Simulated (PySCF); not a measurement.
# CrCl₅ (-2): ligand-field states

Aim: compute the ligand-field states of CrCl₅ (-2).

Programs: PySCF 2.14.0, with routines of our own; each step states its level. All values are computed. Atoms count from 0.

## 1. The system as given

6 atoms, charge -2, states of the metal's open shell are computed; geometry from: model start, shaken.

## 2. Optimising the geometry at PBE0-D3(BJ)/def2-TZVP

What the job is given:

```
{"job": {"xc": "PBE0", "basis": "def2-TZVP", "d3": "d3bj", "grid": 1, "maxiter": 45, "solvent": "water", "kind": "geom"}, "charge": -2, "metal": "Cr", "open_shell": "d3"}
Cr     0.000020     0.004480    -0.004110
Cl    -0.013360    -0.006820     2.250130
Cl     0.000900     0.020100    -2.272380
Cl     2.255690     0.007350     0.005350
Cl    -1.130920     1.947590    -0.000440
Cl    -1.122070    -1.981710    -0.006860
```

Run with:

```console
$ OMP_NUM_THREADS=1 python lf_run.py task.json out
```

One launch serves the whole session: the jobs run in the order shown.

The program printed:

```text
step   0  E = -3345.16453920  max force = 0.017736
step   1  E = -3345.17090366  max force = 0.005862
step   2  E = -3345.17295179  max force = 0.003163
step   3  E = -3345.17317107  max force = 0.002442
step   4  E = -3345.17333323  max force = 0.001309
step   5  E = -3345.17353509  max force = 0.001629
step   6  E = -3345.17356307  max force = 0.010421
step   7  E = -3345.17477060  max force = 0.006405
step   8  E = -3345.17683731  max force = 0.004818
step   9  E = -3345.17571786  max force = 0.006033
step  10  E = -3345.17792352  max force = 0.001717
step  11  E = -3345.17803351  max force = 0.001438
step  12  E = -3345.17806512  max force = 0.000755
step  13  E = -3345.17807421  max force = 0.000401
optimisation converged
```

It took 12 min on 1 thread of Arm Neoverse V2, shared host; peak memory 1.4 GiB.

Along the way: (the energy doesn't fall at every step)

| step | energy from step 0 (eV) | largest force component (eV/Å) |
| --- | --- | --- |
| 0 | 0.0000 | 0.9120 |
| 1 | -0.1732 | 0.3014 |
| 2 | -0.2289 | 0.1626 |
| 3 | -0.2349 | 0.1256 |
| 4 | -0.2393 | 0.0673 |
| 5 | -0.2448 | 0.0838 |
| 6 | -0.2456 | 0.5359 |
| 7 | -0.2784 | 0.3294 |
| 8 | -0.3346 | 0.2478 |
| 9 | -0.3042 | 0.3102 |
| 10 | -0.3642 | 0.0883 |
| 11 | -0.3672 | 0.0739 |
| 12 | -0.3681 | 0.0388 |
| 13 | -0.3683 | 0.0206 |

Close pairs (by a distance rule), those that changed most:

| bond | before (Å) | after (Å) | change (Å) |
| --- | --- | --- | --- |
| Cr0–Cl4 | 2.248 | 2.324 | +0.076 |
| Cr0–Cl1 | 2.254 | 2.325 | +0.071 |
| Cr0–Cl2 | 2.268 | 2.326 | +0.058 |
| Cr0–Cl5 | 2.281 | 2.325 | +0.044 |
| Cr0–Cl3 | 2.256 | 2.249 | -0.007 |

Where it ended (Å):

```xyz
6
Cl5Cr
Cr   -0.1397   -0.0205   -0.0102
Cl   -0.5271   -0.1038    2.2810
Cl   -0.4104   -0.0292   -2.3208
Cl    2.0858    0.2907    0.0709
Cl   -0.8296    2.1989    0.0005
Cl   -0.1889   -2.3451   -0.0497
```

| at the end point | value |
| --- | --- |
| point group (found at 0.08 Å tolerance) | C4v |
| rotational constants (GHz, main isotopes) | 0.905, 0.900, 0.684 |
| ⟨S²⟩ | 3.800 |

## 3. Ligand-field states: state-averaged CASSCF in water

What the job is given:

```
{"job": {"kind": "lf", "basis": {"metal": "x2c-TZVPall", "ligand": "x2c-SVPall"}, "nevpt": true, "solvent": "water"}, "charge": -2, "metal": "Cr", "open_shell": "d3"}
Cr     0.000000     0.000000     0.000000
Cl     2.298259    -0.000000    -0.352971
Cl    -2.298259     0.000000    -0.352971
Cl    -0.000000    -0.000000     2.248595
Cl     0.000000    -2.298259    -0.352971
Cl    -0.000000     2.298259    -0.352971
```

With the program's defaults for keys left out, this is: state-averaged CASSCF of the metal d shell, SC-NEVPT2 on the averaged canonical orbitals, state-interaction spin-orbit coupling.

The program printed:

```text
basis functions 138, electrons 111, active (3e, 5o)
stage 1: DIIS on the effective Fock matrix, level shift 0.30
cycle   1  E = -3352.5444280704  dE = -3.353e+03  max|g| = 1.107e+00
cycle   2  E = -3352.3967945120  dE =  1.476e-01  max|g| = 1.241e+00
cycle   3  E = -3353.4451755685  dE = -1.048e+00  max|g| = 8.334e-01
cycle   4  E = -3353.4360588703  dE =  9.117e-03  max|g| = 7.186e-01
cycle   5  E = -3353.5769319062  dE = -1.409e-01  max|g| = 5.354e-01
cycle   6  E = -3353.7657073066  dE = -1.888e-01  max|g| = 1.172e-01
cycle   7  E = -3353.7893071012  dE = -2.360e-02  max|g| = 8.733e-02
cycle   8  E = -3353.7974881907  dE = -8.181e-03  max|g| = 2.201e-02
cycle   9  E = -3353.7806498476  dE =  1.684e-02  max|g| = 1.273e-01
cycle  10  E = -3353.7722802330  dE =  8.370e-03  max|g| = 1.217e-01
cycle  11  E = -3353.6799051118  dE =  9.238e-02  max|g| = 3.097e-01
cycle  12  E = -3353.2826836431  dE =  3.972e-01  max|g| = 9.128e-01
cycle  13  E = -3352.4529451751  dE =  8.297e-01  max|g| = 1.239e+00
cycle  14  E = -3351.8358613681  dE =  6.171e-01  max|g| = 1.208e+00
cycle  15  E = -3351.3712934046  dE =  4.646e-01  max|g| = 1.553e+00
stage 2: quasi-Newton rotations from the point of smallest gradient
cycle  17  E = -3353.7992824828  dE = -1.794e-03  max|g| = 2.442e-02
cycle  18  E = -3353.7997709258  dE = -4.884e-04  max|g| = 6.250e-03
cycle  19  E = -3353.7998343743  dE = -6.345e-05  max|g| = 1.136e-03
cycle  20  E = -3353.7998366226  dE = -2.248e-06  max|g| = 1.987e-04
cycle  21  E = -3353.7998369107  dE = -2.881e-07  max|g| = 1.013e-04
cycle  22  E = -3353.7998369318  dE = -2.113e-08  max|g| = 3.073e-05
cycle  23  E = -3353.7998369340  dE = -2.176e-09  max|g| = 5.633e-06
converged average energy = -3353.7998369340

 mult deg   label        CASSCF/cm-1   NEVPT2/cm-1
   4   1   4B1                 0.0           0.0
   4   2   4E               6894.4        8467.8
   4   1   4A2             13213.1       15010.8
   2   1   2A1             17953.5       16335.5
   4   1   4B2             13006.9       16505.6
   2   1   2B1             18383.0       16749.8
   2   2   2E              18992.8       17486.3
   2   1   2A2             19190.9       17603.9
   4   2   4E              17112.4       21059.1
   2   2   2E              22983.2       22543.1
   2   1   2B2             23703.7       22630.1
   2   1   2A1             23450.5       23296.0
   2   2   2E              25041.4       23964.9
   4   1   4A2             26135.7       27227.0
   2   2   2E              28321.6       27706.6
   2   1   2A2             28027.6       28404.6
   2   1   2B2             28124.8       28995.3
   4   2   4E              28789.8       29364.4
   2   1   2B1             30075.9       29516.3
   2   1   2A1             31580.5       32118.4
   2   1   2B2             32563.7       32748.5
   2   1   2A2             32876.2       33833.6
   2   2   2E              33534.6       34997.5
   2   2   2E              36336.7       38843.7
   2   1   2B2             43789.3       39969.2
   2   1   2A2             37303.8       40051.6
   2   2   2E              40762.8       42915.7
   2   1   2B1             45260.8       42930.5
   2   2   2E              46164.8       43963.7
   2   1   2B1             41616.7       44306.1
   2   2   2E              48394.4       46548.5
   2   1   2A2             48210.5       47181.6
   2   1   2A1             45753.9       47491.2
   2   1   2A1             65596.1       60988.2
   2   2   2E              66968.0       62077.5
   2   1   2B1             68929.1       62908.0
   2   1   2B2             73121.5       69287.6

spin-orbit levels / cm-1
      0.00  x2  4B1 1.00
      2.17  x2  4B1 1.00
   8326.07  x2  4E 1.00
   8429.21  x2  4E 1.00
   8523.22  x2  4E 1.00
   8611.60  x2  4E 1.00
  15004.53  x2  4A2 0.99
  15010.87  x2  4A2 0.99
  16345.62  x2  2A1 0.98
  16366.01  x2  4B2 0.74 2B1 0.25
  16497.68  x2  4B2 0.98
  16859.51  x2  2B1 0.72 4B2 0.24 2E 0.04
  17482.77  x2  2E 0.95
  17487.73  x2  2E 0.69 2A2 0.28
  17652.00  x2  2A2 0.71 2E 0.28
  21002.03  x2  4E 0.99
  21058.84  x2  4E 0.99
  21096.23  x2  4E 0.99
  21134.45  x2  4E 0.99
  22495.27  x2  2E 0.98
  22607.52  x2  2E 0.97
  22660.54  x2  2B2 0.97
  23343.50  x2  2A1 0.97
  23974.87  x2  2E 0.99
  24004.78  x2  2E 0.99
  27174.73  x2  4A2 0.89 2E 0.10
  27208.01  x2  4A2 0.91 2E 0.08
  27650.30  x2  2E 0.90 4A2 0.08
  27830.55  x2  2E 0.87 4A2 0.11
  28423.78  x2  2A2 1.00
```

Wall time 9.4 s (1 thread of Arm Neoverse V2, shared host); peak memory 0.67 GiB.

From this job:

| quantity | value |
| --- | --- |
| spin-orbit constant ζ | 235 cm⁻¹ |

Powder susceptibility:

| T (K) | χT (cm³ K/mol) | μ(eff) |
| --- | --- | --- |
| 2 | 1.664 | 3.65 |
| 5 | 1.762 | 3.75 |
| 10 | 1.781 | 3.77 |
| 20 | 1.788 | 3.78 |
| 30 | 1.791 | 3.78 |
| 50 | 1.794 | 3.79 |
| 75 | 1.798 | 3.79 |
| 100 | 1.802 | 3.80 |
| 150 | 1.809 | 3.80 |
| 200 | 1.816 | 3.81 |
| 250 | 1.823 | 3.82 |
| 300 | 1.830 | 3.83 |

The fields below are evaluated on a grid from the run's orbitals.

The spin density lies nearest to Cr0 95 %.

## 4. Ligand-field states: state-averaged CASSCF (basis x2c-TZVPall) in water

What the job is given:

```
{"job": {"kind": "lf", "basis": "x2c-TZVPall", "nevpt": true, "solvent": "water"}, "charge": -2, "metal": "Cr", "open_shell": "d3"}
Cr     0.000000     0.000000     0.000000
Cl     2.298259    -0.000000    -0.352971
Cl    -2.298259     0.000000    -0.352971
Cl    -0.000000    -0.000000     2.248595
Cl     0.000000    -2.298259    -0.352971
Cl    -0.000000     2.298259    -0.352971
```

Method: state-averaged CASSCF of the metal d shell, SC-NEVPT2 on the averaged canonical orbitals, state-interaction spin-orbit coupling.

The program printed:

```text
basis functions 233, electrons 111, active (3e, 5o)
stage 1: DIIS on the effective Fock matrix, level shift 0.30
cycle   1  E = -3353.1939165837  dE = -3.353e+03  max|g| = 7.573e-01
cycle   2  E = -3353.4008135825  dE = -2.069e-01  max|g| = 1.750e+00
cycle   3  E = -3354.2945443597  dE = -8.937e-01  max|g| = 5.247e-01
cycle   4  E = -3354.4345138744  dE = -1.400e-01  max|g| = 5.296e-01
cycle   5  E = -3354.5613575480  dE = -1.268e-01  max|g| = 3.135e-01
cycle   6  E = -3354.6448976756  dE = -8.354e-02  max|g| = 7.158e-02
cycle   7  E = -3354.6499982053  dE = -5.101e-03  max|g| = 7.634e-02
cycle   8  E = -3354.6573899633  dE = -7.392e-03  max|g| = 4.523e-02
cycle   9  E = -3354.6529068681  dE =  4.483e-03  max|g| = 6.903e-02
cycle  10  E = -3354.6323319590  dE =  2.057e-02  max|g| = 1.554e-01
cycle  11  E = -3354.5592494553  dE =  7.308e-02  max|g| = 3.173e-01
cycle  12  E = -3354.2971000574  dE =  2.621e-01  max|g| = 6.645e-01
cycle  13  E = -3353.4832291299  dE =  8.139e-01  max|g| = 1.370e+00
cycle  14  E = -3352.0848140571  dE =  1.398e+00  max|g| = 2.243e+00
cycle  15  E = -3350.3826697663  dE =  1.702e+00  max|g| = 2.783e+00
stage 2: quasi-Newton rotations from the point of smallest gradient
cycle  17  E = -3354.6594028068  dE = -2.013e-03  max|g| = 1.923e-02
cycle  18  E = -3354.6598252311  dE = -4.224e-04  max|g| = 5.874e-03
cycle  19  E = -3354.6599066516  dE = -8.142e-05  max|g| = 1.236e-03
cycle  20  E = -3354.6599109407  dE = -4.289e-06  max|g| = 3.802e-04
cycle  21  E = -3354.6599114537  dE = -5.130e-07  max|g| = 9.195e-05
cycle  22  E = -3354.6599115044  dE = -5.063e-08  max|g| = 3.265e-05
cycle  23  E = -3354.6599115092  dE = -4.861e-09  max|g| = 6.696e-06
converged average energy = -3354.6599115092

 mult deg   label        CASSCF/cm-1   NEVPT2/cm-1
   4   1   4B1                 0.0           0.0
   4   2   4E               6925.1        8312.7
   4   1   4A2             13260.8       14758.5
   4   1   4B2             12971.1       16101.2
   2   1   2A1             17966.1       16252.2
   2   1   2B1             18385.3       16659.5
   2   2   2E              19012.0       17394.3
   2   1   2A2             19205.2       17500.6
   4   2   4E              17093.9       20568.6
   2   2   2E              23009.1       22319.5
   2   1   2B2             23735.2       22441.4
   2   1   2A1             23478.4       23088.3
   2   2   2E              25079.1       23782.8
   4   1   4A2             26151.9       26762.1
   2   2   2E              28323.9       27428.7
   2   1   2A2             28072.1       28102.7
   2   1   2B2             28135.9       28626.4
   4   2   4E              28763.4       28843.3
   2   1   2B1             30126.6       29236.9
   2   1   2A1             31573.7       31710.6
   2   1   2B2             32573.0       32288.1
   2   1   2A2             32853.7       33346.3
   2   2   2E              33502.1       34435.7
   2   2   2E              36352.3       38288.9
   2   1   2A2             37285.9       39445.6
   2   1   2B2             43812.6       39584.9
   2   2   2E              40697.8       42200.1
   2   1   2B1             45233.0       42345.9
   2   2   2E              46128.5       43372.6
   2   1   2B1             41658.8       43644.6
   2   2   2E              48390.3       45963.9
   2   1   2A2             48196.8       46534.7
   2   1   2A1             45744.9       46788.2
   2   1   2A1             65616.7       60239.0
   2   2   2E              66924.2       61179.6
   2   1   2B1             68882.8       62172.3
   2   1   2B2             72968.0       68148.5

spin-orbit levels / cm-1
      0.00  x2  4B1 1.00
      2.19  x2  4B1 1.00
   8171.71  x2  4E 1.00
   8274.48  x2  4E 1.00
   8368.07  x2  4E 1.00
   8456.06  x2  4E 1.00
  14753.34  x2  4A2 0.99
  14759.29  x2  4A2 0.99
  16014.55  x2  4B2 0.89 2B1 0.11
  16094.77  x2  4B2 0.99
  16263.85  x2  2A1 0.99
  16718.74  x2  2B1 0.87 4B2 0.10 2E 0.03
  17386.91  x2  2E 0.96
  17387.20  x2  2E 0.68 2A2 0.30
  17550.64  x2  2A2 0.69 2E 0.30
  20514.26  x2  4E 0.99
  20571.90  x2  4E 0.99
  20609.37  x2  4E 0.99
  20645.92  x2  4E 0.99
  22270.67  x2  2E 0.99
  22383.95  x2  2E 0.97
  22469.71  x2  2B2 0.98
  23133.82  x2  2A1 0.97
  23792.26  x2  2E 0.99
  23821.16  x2  2E 0.99
  26726.46  x2  4A2 0.93 2E 0.07
  26754.51  x2  4A2 0.95 2E 0.04
  27357.57  x2  2E 0.94 4A2 0.04
  27531.83  x2  2E 0.90 4A2 0.07
  28122.14  x2  2A2 0.99
```

Wall time 22 s (1 thread of Arm Neoverse V2, shared host); peak memory 0.86 GiB.

In short:

| quantity | value |
| --- | --- |
| spin-orbit constant ζ | 234 cm⁻¹ |

Powder susceptibility:

| T (K) | χT (cm³ K/mol) | μ(eff) |
| --- | --- | --- |
| 2 | 1.660 | 3.64 |
| 20 | 1.786 | 3.78 |
| 100 | 1.800 | 3.79 |
| 300 | 1.829 | 3.83 |

## 5. Ligand-field states: state-averaged CASSCF (avg hs) in water

What the job is given:

```
{"job": {"kind": "lf", "basis": {"metal": "x2c-TZVPall", "ligand": "x2c-SVPall"}, "nevpt": true, "solvent": "water", "avg": "hs"}, "charge": -2, "metal": "Cr", "open_shell": "d3"}
Cr     0.000000     0.000000     0.000000
Cl     2.298259    -0.000000    -0.352971
Cl    -2.298259     0.000000    -0.352971
Cl    -0.000000    -0.000000     2.248595
Cl     0.000000    -2.298259    -0.352971
Cl    -0.000000     2.298259    -0.352971
```

Level: state-averaged CASSCF of the metal d shell, SC-NEVPT2 on the averaged canonical orbitals, state-interaction spin-orbit coupling.

The program printed:

```text
basis functions 138, electrons 111, active (3e, 5o)
stage 1: DIIS on the effective Fock matrix, level shift 0.30
cycle   1  E = -3352.5816594263  dE = -3.353e+03  max|g| = 1.107e+00
cycle   2  E = -3352.4727828003  dE =  1.089e-01  max|g| = 1.300e+00
cycle   3  E = -3353.5383431056  dE = -1.066e+00  max|g| = 7.846e-01
cycle   4  E = -3353.3392043984  dE =  1.991e-01  max|g| = 8.758e-01
cycle   5  E = -3353.4359561495  dE = -9.675e-02  max|g| = 7.786e-01
cycle   6  E = -3353.6537638945  dE = -2.178e-01  max|g| = 4.996e-01
cycle   7  E = -3353.8517538830  dE = -1.980e-01  max|g| = 7.764e-02
cycle   8  E = -3353.8406588774  dE =  1.110e-02  max|g| = 1.149e-01
cycle   9  E = -3353.8512510569  dE = -1.059e-02  max|g| = 8.730e-02
cycle  10  E = -3353.4739413673  dE =  3.773e-01  max|g| = 6.321e-01
cycle  11  E = -3351.7480632957  dE =  1.726e+00  max|g| = 1.985e+00
cycle  12  E = -3348.8940010772  dE =  2.854e+00  max|g| = 2.997e+00
cycle  13  E = -3346.3322159779  dE =  2.562e+00  max|g| = 3.755e+00
cycle  14  E = -3344.3769746690  dE =  1.955e+00  max|g| = 4.173e+00
cycle  15  E = -3343.2742543399  dE =  1.103e+00  max|g| = 3.989e+00
stage 2: quasi-Newton rotations from the point of smallest gradient
cycle  17  E = -3353.8623072432  dE = -1.055e-02  max|g| = 6.328e-02
cycle  18  E = -3353.8657369671  dE = -3.430e-03  max|g| = 1.109e-02
cycle  19  E = -3353.8659812102  dE = -2.442e-04  max|g| = 2.116e-03
cycle  20  E = -3353.8659874973  dE = -6.287e-06  max|g| = 6.587e-04
cycle  21  E = -3353.8659881088  dE = -6.116e-07  max|g| = 1.634e-04
cycle  22  E = -3353.8659881594  dE = -5.062e-08  max|g| = 5.554e-05
cycle  23  E = -3353.8659881647  dE = -5.277e-09  max|g| = 1.202e-05
cycle  24  E = -3353.8659881651  dE = -3.943e-10  max|g| = 3.166e-06
converged average energy = -3353.8659881651

 mult deg   label        CASSCF/cm-1   NEVPT2/cm-1
   4   1   4B1                 0.0           0.0
   4   2   4E               6909.6        8264.9
   4   1   4A2             13327.6       14782.5
   4   1   4B2             13008.8       16045.3
   2   1   2A1             18408.1       16507.9
   2   1   2B1             18838.4       16925.7
   2   2   2E              19458.8       17666.2
   2   1   2A2             19671.8       17793.5
   4   2   4E              17110.8       20544.2
   2   2   2E              23494.4       22586.7
   2   1   2B2             24229.6       22759.0
   2   1   2A1             23900.1       23296.4
   2   2   2E              25612.3       24059.6
   4   1   4A2             26437.2       26763.8
   2   2   2E              28881.1       27765.2
   2   2   2H              28642.9       28633.9
   4   2   4E              29158.2       28978.5
   2   1   2B1             30698.9       29484.2
   2   1   2A1             32135.0       31967.3
   2   1   2B2             33191.2       32604.6
   2   1   2A2             33448.9       33612.6
   2   2   2E              34113.1       34801.7
   2   2   2E              36891.9       38555.6
   2   1   2A2             37855.7       39757.1
   2   1   2B2             44806.3       40148.0
   2   2   2E              41358.1       42563.3
   2   1   2B1             46174.8       42860.3
   2   1   2B1             42152.5       43913.6
   2   2   2E              47107.6       43935.3
   2   2   2E              49372.5       46494.1
   2   1   2A2             49164.0       47039.0
   2   1   2A1             46374.5       47239.2
   2   1   2A1             67014.6       60881.1
   2   2   2E              68459.1       62075.5
   2   1   2B1             70419.5       63044.6
   2   1   2B2             74556.5       69168.9

spin-orbit levels / cm-1
      0.00  x2  4B1 1.00
      2.40  x2  4B1 1.00
   8120.45  x2  4E 1.00
   8226.39  x2  4E 1.00
   8322.50  x2  4E 1.00
   8412.64  x2  4E 1.00
  14778.06  x2  4A2 0.99
  14783.77  x2  4A2 0.99
  15978.97  x2  4B2 0.94 2B1 0.06
  16041.47  x2  4B2 0.99
  16519.10  x2  2A1 0.99
  16963.89  x2  2B1 0.92 4B2 0.05
  17656.80  x2  2E 0.96
  17659.62  x2  2E 0.72 2A2 0.26
  17840.26  x2  2A2 0.73 2E 0.26
  20488.80  x2  4E 0.99
  20551.02  x2  4E 0.99
  20591.06  x2  4E 0.99
  20628.26  x2  4E 0.99
  22536.69  x2  2E 0.99
  22650.17  x2  2E 0.97
  22786.76  x2  2B2 0.98
  23345.57  x2  2A1 0.96
  24070.57  x2  2E 0.99
  24097.03  x2  2E 0.99
  26743.68  x2  4A2 0.96 2E 0.04
  26765.32  x2  4A2 0.97
  27677.17  x2  2E 0.95
  27847.07  x2  2E 0.91 4A2 0.04 4E 0.03
  28650.64  x2  2H 0.99
```

It took 8.3 s on 1 thread of Arm Neoverse V2, shared host; peak memory 0.67 GiB.

From this job:

| quantity | value |
| --- | --- |
| spin-orbit constant ζ | 243 cm⁻¹ |

Powder susceptibility:

| T (K) | χT (cm³ K/mol) | μ(eff) |
| --- | --- | --- |
| 2 | 1.635 | 3.62 |
| 20 | 1.780 | 3.77 |
| 100 | 1.795 | 3.79 |
| 300 | 1.825 | 3.82 |

## 6. Ligand field across the series

From the NEVPT2 states (cm⁻¹; the spread is that of the fitted one-electron ligand-field levels):

| step | setting | ground state | next state | orbital spread | Racah B | ζ | μ(eff), 300 K |
| --- | --- | --- | --- | --- | --- | --- | --- |
| 3 | as given | 4B1 | 4E at 8468 | 14744 | 883 | 235 | 3.83 |
| 4 | basis x2c-TZVPall | 4B1 | 4E at 8313 | 14419 | 871 | 234 | 3.83 |
| 5 | avg hs | 4B1 | 4E at 8265 | 14374 | 886 | 243 | 3.82 |

## 7. Outcome

| quantity | value |
| --- | --- |
| point group | C4v |
| rotational constants (main isotopes) | 0.90, 0.90, 0.68 GHz |
| spin-orbit constant ζ (step 3, state-averaged CASSCF in water) | 235 cm⁻¹ |
| ground multiplicity, μ(eff) at 300 K (step 3, 5 donors at 2.25 to 2.33 Å) | 4, 3.83 μB |
| ground multiplicity, μ(eff) at 300 K (step 4, 5 donors at 2.25 to 2.33 Å) | 4, 3.83 μB |
| ground multiplicity, μ(eff) at 300 K (step 5, 5 donors at 2.25 to 2.33 Å) | 4, 3.82 μB |

**Reading.** The optimisation took 13 steps and gained 0.368 eV; among the close pairs (by a distance rule), Cr0–Cl4 changed most, from 2.248 to 2.324 Å. No frequency check was run at this level, so the end point may be a saddle. In step 3, χT goes from 1.66 at 2 K to 1.83 cm³ K/mol at 300 K, as higher levels fill or mix in.
